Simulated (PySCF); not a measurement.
# From one method to the next for SbS⁺, part 2 of 3

PySCF 2.14.0; each run moves one setting of the base script, with the edits that it forces. The steps go on from the part before.

**3. Geometry optimisation**

Run 1 changes step after the SCF: mp2 → optimize.

input.py

```python
from pyscf import gto, scf
from pyscf.geomopt.geometric_solver import optimize

mol = gto.M(
    atom='Sb 0 0 0; S 0 0 2.205',
    basis='def2-svpd',
    ecp={'Sb': 'def2-svpd'},
    charge=1,
    spin=0,
    symmetry=True,
    verbose=4,
)
mf = scf.RHF(mol)
mf.kernel()
mol_eq = optimize(mf, maxsteps=30)
print('optimised geometry (angstrom)')
print(mol_eq.tostring('raw'))
print('orbital energies (hartree):', mf.mo_energy[..., max(0, mol.nelec[1]-3):mol.nelec[0]+3].round(4))
```

The run is started by

```bash
python input.py
```

The program printed:

```text
PySCF version 2.14.0

[INPUT] verbose = 4
[INPUT] num. atoms = 2
[INPUT] num. electrons = 38
[INPUT] charge = 1
[INPUT] spin (= nelec alpha-beta = 2S) = 0
[INPUT] symmetry True subgroup None
[INPUT] Mole.unit = angstrom
[INPUT] Symbol           X                Y                Z      unit          X                Y                Z       unit  Magmom
[INPUT]  1 Sb     0.000000000000   0.000000000000   0.000000000000 AA    0.000000000000   0.000000000000   0.000000000000 Bohr   0.0
[INPUT]  2 S      0.000000000000   0.000000000000   2.205000000000 AA    0.000000000000   0.000000000000   4.166846104666 Bohr   0.0

nuclear repulsion = 88.3161966524082
point group symmetry = Coov
symmetry origin: [0.         0.         0.99506773]
symmetry axis x: [1. 0. 0.]
symmetry axis y: [0. 1. 0.]
symmetry axis z: [0. 0. 1.]
num. orbitals of irrep A1 = 23
num. orbitals of irrep E1x = 13
num. orbitals of irrep E1y = 13
num. orbitals of irrep E2x = 5
num. orbitals of irrep E2y = 5
number of shells = 23
number of NR pGTOs = 112
number of NR cGTOs = 59
basis = def2-svpd
ecp = {'Sb': 'def2-svpd'}

******** <class 'pyscf.scf.hf_symm.SymAdaptedRHF'> ********
method = SymAdaptedRHF
initial guess = minao
damping factor = 0
level_shift factor = 0
DIIS = <class 'pyscf.scf.diis.CDIIS'>
diis_start_cycle = 1
diis_space = 8
diis_damp = 0
SCF conv_tol = 1e-09
SCF conv_tol_grad = None
SCF max_cycles = 50
direct_scf = True
direct_scf_tol = 1e-13
Freeze 0 electrons in irreps []
    38 free electrons in irreps A1 E1x E1y E2x E2y
Set gradient conv threshold to 3.16228e-05
Initial guess from minao.
init E= -610.632014376888
HOMO (A1) = -0.854501627570059  LUMO (E1y) = -0.617446920589694  gap/eV = 6.45059
cycle= 1 E= -634.716719285995  delta_E= -24.1  |g|= 2.28  |ddm|= 9.52
HOMO (A1) = -0.416282381795746  LUMO (A1) = -0.235285191239103  gap/eV = 4.92518
cycle= 2 E= -634.864010911142  delta_E= -0.147  |g|= 2.13  |ddm|= 5.78
HOMO (E1y) = -0.518078083012172  LUMO (E1y) = -0.262621861798088  gap/eV = 6.95132
cycle= 3 E= -636.379576910431  delta_E= -1.52  |g|= 0.163  |ddm|= 2.74
HOMO (E1y) = -0.619913526633607  LUMO (E1y) = -0.260252824401812  gap/eV = 9.78687
cycle= 4 E= -636.390022685459  delta_E= -0.0104  |g|= 0.0875  |ddm|= 0.408
HOMO (E1y) = -0.609851358034202  LUMO (E1y) = -0.256813846350673  gap/eV = 9.60664
cycle= 5 E= -636.393224317601  delta_E= -0.0032  |g|= 0.0202  |ddm|= 0.15
HOMO (E1y) = -0.610807633369541  LUMO (E1y) = -0.256740832752993  gap/eV = 9.63465
cycle= 6 E= -636.393610302033  delta_E= -0.000386  |g|= 0.00599  |ddm|= 0.078
HOMO (E1y) = -0.610341462319995  LUMO (E1y) = -0.256184126698871  gap/eV = 9.63711
cycle= 7 E= -636.393658549323  delta_E= -4.82e-05  |g|= 0.00276  |ddm|= 0.0244
HOMO (E1y) = -0.610690545697835  LUMO (E1y) = -0.256382768376416  gap/eV = 9.64121
cycle= 8 E= -636.393669133035  delta_E= -1.06e-05  |g|= 0.000982  |ddm|= 0.0136
HOMO (E1y) = -0.61054423068787  LUMO (E1y) = -0.256379392605047  gap/eV = 9.63732
cycle= 9 E= -636.393669922392  delta_E= -7.89e-07  |g|= 9.2e-05  |ddm|= 0.0041
HOMO (E1y) = -0.610555659982578  LUMO (E1y) = -0.256385827213451  gap/eV = 9.63745
cycle= 10 E= -636.393669930691  delta_E= -8.3e-09  |g|= 1.89e-05  |ddm|= 0.000316
HOMO (E1y) = -0.610555171615355  LUMO (E1y) = -0.256387603536057  gap/eV = 9.63739
cycle= 11 E= -636.393669931011  delta_E= -3.2e-10  |g|= 2.08e-06  |ddm|= 5.84e-05
HOMO (E1y) = -0.610555065888482  LUMO (E1y) = -0.25638767244715  gap/eV = 9.63739
Extra cycle  E= -636.393669931014  delta_E= -2.84e-12  |g|= 7.36e-07  |ddm|= 6.78e-06
converged SCF energy = -636.393669931014
Create scanner for <class 'pyscf.grad.rhf.Gradients'>
Create scanner for <class 'pyscf.scf.hf_symm.SymAdaptedRHF'>
input.py

Current date and time:

#|     Arguments passed to driver run_optimizer():      |#
logIni                    <dir>
maxiter                   30
----------------------------------------------------------
Custom engine selected.
Bonds will be generated from interatomic distances less than 1.20 times sum of covalent radii
6 internal coordinates being used (instead of 6 Cartesians)
Internal coordinate system (atoms numbered from 1):
Distance 1-2
Translation-X 1-2
Translation-Y 1-2
Translation-Z 1-2
Rotation-A 1-2
Rotation-B 1-2
Rotation-C 1-2
> ===== Optimization Info: ====
> Job type: Energy minimization
> Maximum number of optimization cycles: 30
> Initial / maximum trust radius (Angstrom): 0.100 / 0.300
> Convergence Criteria:
> Will converge when all 5 criteria are reached:
>  |Delta-E| < 1.00e-06
>  RMS-Grad  < 3.00e-04
>  Max-Grad  < 4.50e-04
>  RMS-Disp  < 1.20e-03
>  Max-Disp  < 1.80e-03
> === End Optimization Info ===

Geometry optimization cycle 1
Cartesian coordinates (Angstrom)
 Atom        New coordinates             dX        dY        dZ
  Sb   0.000000   0.000000   0.000000    0.000000  0.000000  0.000000
   S   0.000000   0.000000   2.205000    0.000000  0.000000  0.000000

WARN: Mole.unit (angstrom) is changed to Bohr

New geometry
   1 Sb     0.000000000000   0.000000000000   0.000000000000 AA    0.000000000000   0.000000000000   0.000000000000 Bohr
   2 S      0.000000000000   0.000000000000   2.205000000000 AA    0.000000000000   0.000000000000   4.166846104666 Bohr

******** <class 'pyscf.scf.hf.SymAdaptedRHF_Scanner'> ********
method = SymAdaptedRHF_Scanner
initial guess = minao
damping factor = 0
level_shift factor = 0
DIIS = <class 'pyscf.scf.diis.CDIIS'>
diis_start_cycle = 1
diis_space = 8
diis_damp = 0
SCF conv_tol = 1e-09
SCF conv_tol_grad = None
SCF max_cycles = 50
direct_scf = True
direct_scf_tol = 1e-13
Freeze 0 electrons in irreps []
    38 free electrons in irreps A1 E1x E1y E2x E2y
Set gradient conv threshold to 3.16228e-05
init E= -636.393669931014
HOMO (E1y) = -0.610555049701136  LUMO (E1y) = -0.256387714922885  gap/eV = 9.63738
cycle= 1 E= -636.393669931014  delta_E= -2.27e-13  |g|= 3.63e-07  |ddm|= 2.21e-06
HOMO (E1y) = -0.61055506696548  LUMO (E1y) = -0.256387715666568  gap/eV = 9.63738
Extra cycle  E= -636.393669931016  delta_E= -1.82e-12  |g|= 1.81e-07  |ddm|= 1.14e-06
converged SCF energy = -636.393669931016

******** <class 'pyscf.grad.rhf.Gradients_Scanner'> for <class 'pyscf.scf.hf.SymAdaptedRHF_Scanner'> ********
unit = Eh/Bohr
--------------- SymAdaptedRHF_Scanner gradients ---------------
         x                y                z
0 Sb     0.0000000000     0.0000000000    -0.0483177892
1 S     0.0000000000     0.0000000000     0.0483177892
----------------------------------------------
cycle 1: E = -636.393669931  dE = -636.394  norm(grad) = 0.0683317
Step    0 : Gradient = 4.832e-02/4.832e-02 (rms/max) Energy = -636.3936699310
Hessian Eigenvalues: 5.00000e-02 5.00000e-02 5.00000e-02 ... 5.00000e-02 5.00000e-02 1.87546e-01

Geometry optimization cycle 2
Cartesian coordinates (Angstrom)
 Atom        New coordinates             dX        dY        dZ
  Sb   0.000000   0.000000   0.068166    0.000000  0.000000  0.068166
   S   0.000000   0.000000   2.136834    0.000000  0.000000 -0.068166
New geometry
   1 Sb     0.000000000000   0.000000000000   0.068166482716 AA    0.000000000000   0.000000000000   0.128815983208 Bohr
   2 S      0.000000000000   0.000000000000   2.136833517282 AA    0.000000000000   0.000000000000   4.038030121454 Bohr

******** <class 'pyscf.scf.hf.SymAdaptedRHF_Scanner'> ********
method = SymAdaptedRHF_Scanner
initial guess = minao
damping factor = 0
level_shift factor = 0
DIIS = <class 'pyscf.scf.diis.CDIIS'>
diis_start_cycle = 1
diis_space = 8
diis_damp = 0
SCF conv_tol = 1e-09
SCF conv_tol_grad = None
SCF max_cycles = 50
direct_scf = True
direct_scf_tol = 1e-13
Freeze 0 electrons in irreps []
    38 free electrons in irreps A1 E1x E1y E2x E2y
Set gradient conv threshold to 3.16228e-05
init E= -636.519100788608
HOMO (E1y) = -0.60363067773954  LUMO (E1y) = -0.214152583428991  gap/eV = 10.59824
cycle= 1 E= -636.394467494458  delta_E= 0.125  |g|= 0.049  |ddm|= 0.17
HOMO (E1y) = -0.643603949735526  LUMO (E1y) = -0.2468563411233  gap/eV = 10.79605
cycle= 2 E= -636.395228123678  delta_E= -0.000761  |g|= 0.028  |ddm|=  0.1
HOMO (E1y) = -0.634273216300024  LUMO (E1y) = -0.244548082939032  gap/eV = 10.60496
cycle= 3 E= -636.39547178569  delta_E= -0.000244  |g|= 0.00703  |ddm|= 0.0446
HOMO (E1y) = -0.634034291750941  LUMO (E1y) = -0.243402941547188  gap/eV = 10.62962
cycle= 4 E= -636.395489555969  delta_E= -1.78e-05  |g|= 0.00176  |ddm|= 0.0135
HOMO (E1y) = -0.633865505123155  LUMO (E1y) = -0.243344637663689  gap/eV = 10.62661
cycle= 5 E= -636.395491698501  delta_E= -2.14e-06  |g|= 0.00049  |ddm|= 0.00452
HOMO (E1y) = -0.633885533533723  LUMO (E1y) = -0.243327556695955  gap/eV = 10.62762
cycle= 6 E= -636.395491948853  delta_E= -2.5e-07  |g|= 0.000192  |ddm|= 0.0018
HOMO (E1y) = -0.633907061373655  LUMO (E1y) = -0.243334524583781  gap/eV = 10.62802
cycle= 7 E= -636.395491989134  delta_E= -4.03e-08  |g|= 3.17e-05  |ddm|= 0.000933
HOMO (E1y) = -0.633904162343851  LUMO (E1y) = -0.243332036242361  gap/eV = 10.62801
cycle= 8 E= -636.395491990229  delta_E= -1.09e-09  |g|= 4.52e-06  |ddm|= 0.000172
HOMO (E1y) = -0.633903810486018  LUMO (E1y) = -0.243331644920902  gap/eV = 10.62801
cycle= 9 E= -636.395491990243  delta_E= -1.39e-11  |g|= 5.54e-07  |ddm|= 1.74e-05
HOMO (E1y) = -0.633903722664167  LUMO (E1y) = -0.243331712360796  gap/eV = 10.62801
Extra cycle  E= -636.395491990241  delta_E= 1.59e-12  |g|= 3.7e-07  |ddm|= 1.46e-06
converged SCF energy = -636.395491990241

******** <class 'pyscf.grad.rhf.Gradients_Scanner'> for <class 'pyscf.scf.hf.SymAdaptedRHF_Scanner'> ********
unit = Eh/Bohr
--------------- SymAdaptedRHF_Scanner gradients ---------------
         x                y                z
0 Sb     0.0000000000     0.0000000000     0.0426515630
1 S     0.0000000000     0.0000000000    -0.0426515630
----------------------------------------------
cycle 2: E = -636.39549199  dE = -0.00182206  norm(grad) = 0.0603184
Step    1 : Displace = 6.817e-02/6.817e-02 (rms/max) Trust = 1.000e-01 (=) Grad = 4.265e-02/4.265e-02 (rms/max) E (change) = -636.3954919902 (-1.822e-03) Quality = 0.293
Hessian Eigenvalues: 5.00000e-02 5.00000e-02 5.00000e-02 ... 5.00000e-02 5.00000e-02 3.53098e-01

Geometry optimization cycle 3
Cartesian coordinates (Angstrom)
 Atom        New coordinates             dX        dY        dZ
  Sb   0.000000   0.000000   0.036206    0.000000  0.000000 -0.031960
   S   0.000000   0.000000   2.168794    0.000000  0.000000  0.031960
New geometry
   1 Sb     0.000000000000   0.000000000000   0.036206191008 AA    0.000000000000   0.000000000000   0.068419785019 Bohr
   2 S      0.000000000000   0.000000000000   2.168793808990 AA    0.000000000000   0.000000000000   4.098426319644 Bohr

******** <class 'pyscf.scf.hf.SymAdaptedRHF_Scanner'> ********
method = SymAdaptedRHF_Scanner
initial guess = minao
damping factor = 0
level_shift factor = 0
DIIS = <class 'pyscf.scf.diis.CDIIS'>
diis_start_cycle = 1
diis_space = 8
diis_damp = 0
SCF conv_tol = 1e-09
SCF conv_tol_grad = None
SCF max_cycles = 50
direct_scf = True
direct_scf_tol = 1e-13
Freeze 0 electrons in irreps []
    38 free electrons in irreps A1 E1x E1y E2x E2y
Set gradient conv threshold to 3.16228e-05
init E= -636.343645262521
HOMO (E1y) = -0.637299779575214  LUMO (E1y) = -0.263788375884088  gap/eV = 10.16376
cycle= 1 E= -636.397321231801  delta_E= -0.0537  |g|= 0.0235  |ddm|= 0.0838
HOMO (E1y) = -0.617899497126633  LUMO (E1y) = -0.248053833608475  gap/eV = 10.06401
cycle= 2 E= -636.397482437713  delta_E= -0.000161  |g|= 0.0147  |ddm|= 0.0491
HOMO (E1y) = -0.622336421072883  LUMO (E1y) = -0.248957932263943  gap/eV = 10.16015
cycle= 3 E= -636.397551190123  delta_E= -6.88e-05  |g|= 0.00372  |ddm|= 0.0232
HOMO (E1y) = -0.622478097329632  LUMO (E1y) = -0.249548113674355  gap/eV = 10.14794
cycle= 4 E= -636.397556237432  delta_E= -5.05e-06  |g|= 0.000817  |ddm|= 0.0066
HOMO (E1y) = -0.622555639798813  LUMO (E1y) = -0.249577300502382  gap/eV = 10.14926
cycle= 5 E= -636.397556707106  delta_E= -4.7e-07  |g|= 0.000221  |ddm|= 0.0021
HOMO (E1y) = -0.622548611266064  LUMO (E1y) = -0.249585658462711  gap/eV = 10.14884
cycle= 6 E= -636.397556763145  delta_E= -5.6e-08  |g|= 9.69e-05  |ddm|= 0.000805
HOMO (E1y) = -0.622538261648926  LUMO (E1y) = -0.24958246230119  gap/eV = 10.14864
cycle= 7 E= -636.397556774311  delta_E= -1.12e-08  |g|= 1.84e-05  |ddm|= 0.00047
HOMO (E1y) = -0.622539812579181  LUMO (E1y) = -0.249583757062955  gap/eV = 10.14865
cycle= 8 E= -636.397556774723  delta_E= -4.12e-10  |g|= 2.65e-06  |ddm|= 0.000103
HOMO (E1y) = -0.622539747801768  LUMO (E1y) = -0.249583920938443  gap/eV = 10.14864
Extra cycle  E= -636.397556774729  delta_E= -5.68e-12  |g|= 1.26e-06  |ddm|= 7.04e-06
converged SCF energy = -636.397556774729

******** <class 'pyscf.grad.rhf.Gradients_Scanner'> for <class 'pyscf.scf.hf.SymAdaptedRHF_Scanner'> ********
unit = Eh/Bohr
--------------- SymAdaptedRHF_Scanner gradients ---------------
         x                y                z
0 Sb     0.0000000000     0.0000000000    -0.0063594747
1 S     0.0000000000     0.0000000000     0.0063594747
----------------------------------------------
cycle 3: E = -636.397556775  dE = -0.00206478  norm(grad) = 0.00899366
Step    2 : Displace = 3.196e-02/3.196e-02 (rms/max) Trust = 1.000e-01 (=) Grad = 6.359e-03/6.359e-03 (rms/max) E (change) = -636.3975567747 (-2.065e-03) Quality = 0.802
Hessian Eigenvalues: 5.00000e-02 5.00000e-02 5.00000e-02 ... 5.00000e-02 5.00000e-02 4.05746e-01

Geometry optimization cycle 4
Cartesian coordinates (Angstrom)
 Atom        New coordinates             dX        dY        dZ
  Sb   0.000000   0.000000   0.040353    0.000000  0.000000  0.004147
   S   0.000000   0.000000   2.164647    0.000000  0.000000 -0.004147
New geometry
   1 Sb     0.000000000000   0.000000000000   0.040353229646 AA    0.000000000000   0.000000000000   0.076256552272 Bohr
   2 S      0.000000000000   0.000000000000   2.164646770353 AA    0.000000000000   0.000000000000   4.090589552391 Bohr

******** <class 'pyscf.scf.hf.SymAdaptedRHF_Scanner'> ********
method = SymAdaptedRHF_Scanner
initial guess = minao
damping factor = 0
level_shift factor = 0
DIIS = <class 'pyscf.scf.diis.CDIIS'>
diis_start_cycle = 1
diis_space = 8
diis_damp = 0
SCF conv_tol = 1e-09
SCF conv_tol_grad = None
SCF max_cycles = 50
direct_scf = True
direct_scf_tol = 1e-13
Freeze 0 electrons in irreps []
    38 free electrons in irreps A1 E1x E1y E2x E2y
Set gradient conv threshold to 3.16228e-05
init E= -636.404757243768
HOMO (E1y) = -0.622072359984233  LUMO (E1y) = -0.246958592753967  gap/eV = 10.20737
cycle= 1 E= -636.397608337321  delta_E= 0.00715  |g|= 0.00304  |ddm|= 0.0105
HOMO (E1y) = -0.624576395798933  LUMO (E1y) = -0.248989266823139  gap/eV = 10.22025
cycle= 2 E= -636.397611085973  delta_E= -2.75e-06  |g|= 0.00188  |ddm|= 0.00637
HOMO (E1y) = -0.623998631209263  LUMO (E1y) = -0.248866308794788  gap/eV = 10.20787
cycle= 3 E= -636.397612207095  delta_E= -1.12e-06  |g|= 0.000477  |ddm|= 0.00296
HOMO (E1y) = -0.623980661149053  LUMO (E1y) = -0.248790234209504  gap/eV = 10.20945
cycle= 4 E= -636.397612289698  delta_E= -8.26e-08  |g|= 0.000107  |ddm|= 0.000856
HOMO (E1y) = -0.623970070004744  LUMO (E1y) = -0.248785937845438  gap/eV = 10.20928
cycle= 5 E= -636.397612298122  delta_E= -8.42e-09  |g|= 3.07e-05  |ddm|= 0.000282
HOMO (E1y) = -0.623971199525691  LUMO (E1y) = -0.248784912158681  gap/eV = 10.20934
cycle= 6 E= -636.397612299186  delta_E= -1.06e-09  |g|= 1.3e-05  |ddm|= 0.000113
HOMO (E1y) = -0.623972576418169  LUMO (E1y) = -0.248785355350936  gap/eV = 10.20936
cycle= 7 E= -636.397612299386  delta_E= -2.01e-10  |g|= 2.27e-06  |ddm|= 6.42e-05
HOMO (E1y) = -0.623972436691369  LUMO (E1y) = -0.248785145451915  gap/eV = 10.20937
Extra cycle  E= -636.397612299391  delta_E= -4.55e-12  |g|= 1.05e-06  |ddm|= 6.84e-06
converged SCF energy = -636.397612299391

******** <class 'pyscf.grad.rhf.Gradients_Scanner'> for <class 'pyscf.scf.hf.SymAdaptedRHF_Scanner'> ********
unit = Eh/Bohr
--------------- SymAdaptedRHF_Scanner gradients ---------------
         x                y                z
0 Sb     0.0000000000     0.0000000000    -0.0006935831
1 S     0.0000000000     0.0000000000     0.0006935831
----------------------------------------------
cycle 4: E = -636.397612299  dE = -5.55247e-05  norm(grad) = 0.000980875
Step    3 : Displace = 4.147e-03/4.147e-03 (rms/max) Trust = 1.414e-01 (+) Grad = 6.936e-04/6.936e-04 (rms/max) E (change) = -636.3976122994 (-5.552e-05) Quality = 1.114
Hessian Eigenvalues: 5.00000e-02 5.00000e-02 5.00000e-02 ... 5.00000e-02 5.00000e-02 3.61494e-01

Geometry optimization cycle 5
Cartesian coordinates (Angstrom)
 Atom        New coordinates             dX        dY        dZ
  Sb   0.000000   0.000000   0.040861    0.000000  0.000000  0.000508
   S   0.000000   0.000000   2.164139    0.000000  0.000000 -0.000508
New geometry
   1 Sb     0.000000000000   0.000000000000   0.040860884215 AA    0.000000000000   0.000000000000   0.077215880373 Bohr
   2 S      0.000000000000   0.000000000000   2.164139115784 AA    0.000000000000   0.000000000000   4.089630224290 Bohr

******** <class 'pyscf.scf.hf.SymAdaptedRHF_Scanner'> ********
method = SymAdaptedRHF_Scanner
initial guess = minao
damping factor = 0
level_shift factor = 0
DIIS = <class 'pyscf.scf.diis.CDIIS'>
diis_start_cycle = 1
diis_space = 8
diis_damp = 0
SCF conv_tol = 1e-09
SCF conv_tol_grad = None
SCF max_cycles = 50
direct_scf = True
direct_scf_tol = 1e-13
Freeze 0 electrons in irreps []
    38 free electrons in irreps A1 E1x E1y E2x E2y
Set gradient conv threshold to 3.16228e-05
init E= -636.398486817225
HOMO (E1y) = -0.623915748136882  LUMO (E1y) = -0.248463367116839  gap/eV = 10.21658
cycle= 1 E= -636.39761289311  delta_E= 0.000874  |g|= 0.000372  |ddm|= 0.00129
HOMO (E1y) = -0.624222503240842  LUMO (E1y) = -0.248712032340952  gap/eV = 10.21816
cycle= 2 E= -636.397612934324  delta_E= -4.12e-08  |g|= 0.00023  |ddm|= 0.000781
HOMO (E1y) = -0.624151761331935  LUMO (E1y) = -0.248697036313198  gap/eV = 10.21664
cycle= 3 E= -636.397612951178  delta_E= -1.69e-08  |g|= 5.84e-05  |ddm|= 0.000363
HOMO (E1y) = -0.624149534796281  LUMO (E1y) = -0.248687730378231  gap/eV = 10.21684
cycle= 4 E= -636.397612952414  delta_E= -1.24e-09  |g|= 1.31e-05  |ddm|= 0.000105
HOMO (E1y) = -0.624148255086456  LUMO (E1y) = -0.248687215991478  gap/eV = 10.21682
cycle= 5 E= -636.397612952543  delta_E= -1.29e-10  |g|= 3.79e-06  |ddm|= 3.46e-05
HOMO (E1y) = -0.624148685209476  LUMO (E1y) = -0.248687142742341  gap/eV = 10.21683
Extra cycle  E= -636.397612952556  delta_E= -1.23e-11  |g|= 1.96e-06  |ddm|= 1.09e-05
converged SCF energy = -636.397612952556

******** <class 'pyscf.grad.rhf.Gradients_Scanner'> for <class 'pyscf.scf.hf.SymAdaptedRHF_Scanner'> ********
unit = Eh/Bohr
--------------- SymAdaptedRHF_Scanner gradients ---------------
         x                y                z
0 Sb     0.0000000000     0.0000000000     0.0000135599
1 S     0.0000000000     0.0000000000    -0.0000135599
----------------------------------------------
cycle 5: E = -636.397612953  dE = -6.53165e-07  norm(grad) = 1.91766e-05
Step    4 : Displace = 5.077e-04/5.077e-04 (rms/max) Trust = 2.000e-01 (+) Grad = 1.356e-05/1.356e-05 (rms/max) E (change) = -636.3976129526 (-6.532e-07) Quality = 0.982
Hessian Eigenvalues: 5.00000e-02 5.00000e-02 5.00000e-02 ... 5.00000e-02 5.00000e-02 3.61494e-01
Converged! =D

    #| If this code has benefited your research, please support us by citing: |#
    #| Wang, L.-P.; Song, C.C. (2016) "Geometry optimization made simple with |#
    #| translation and rotation coordinates", J. Chem, Phys. 144, 214108.     |#
    #|                                     |#
optimised geometry (angstrom)
Sb          0.00000000        0.00000000        0.04086088
S           0.00000000        0.00000000        2.16413912
orbital energies (hartree): [-0.652  -0.6106 -0.6106 -0.2564 -0.2564 -0.1136]
```

Run time: 8.5 s. Hardware: 1 thread, shared host.

Result: at the starting geometry E(SCF) = -636.393670 Eh (no change), 11 cycles, optimised bond 2.123 Å in 5 steps; the optimisation lowers the energy by 0.107 eV.

The steps of the relaxation:

| step | energy from step 1 (hartree) |
| --- | --- |
| 1 | 0.000000 |
| 2 | -0.001822 |
| 3 | -0.003887 |
| 4 | -0.003942 |
| 5 | -0.003943 |

The bond:

| bond | before (Å) | after (Å) | change (Å) |
| --- | --- | --- | --- |
| Sb1–S2 | 2.205 | 2.123 | -0.082 |

(Continued in part 3 of 3.)
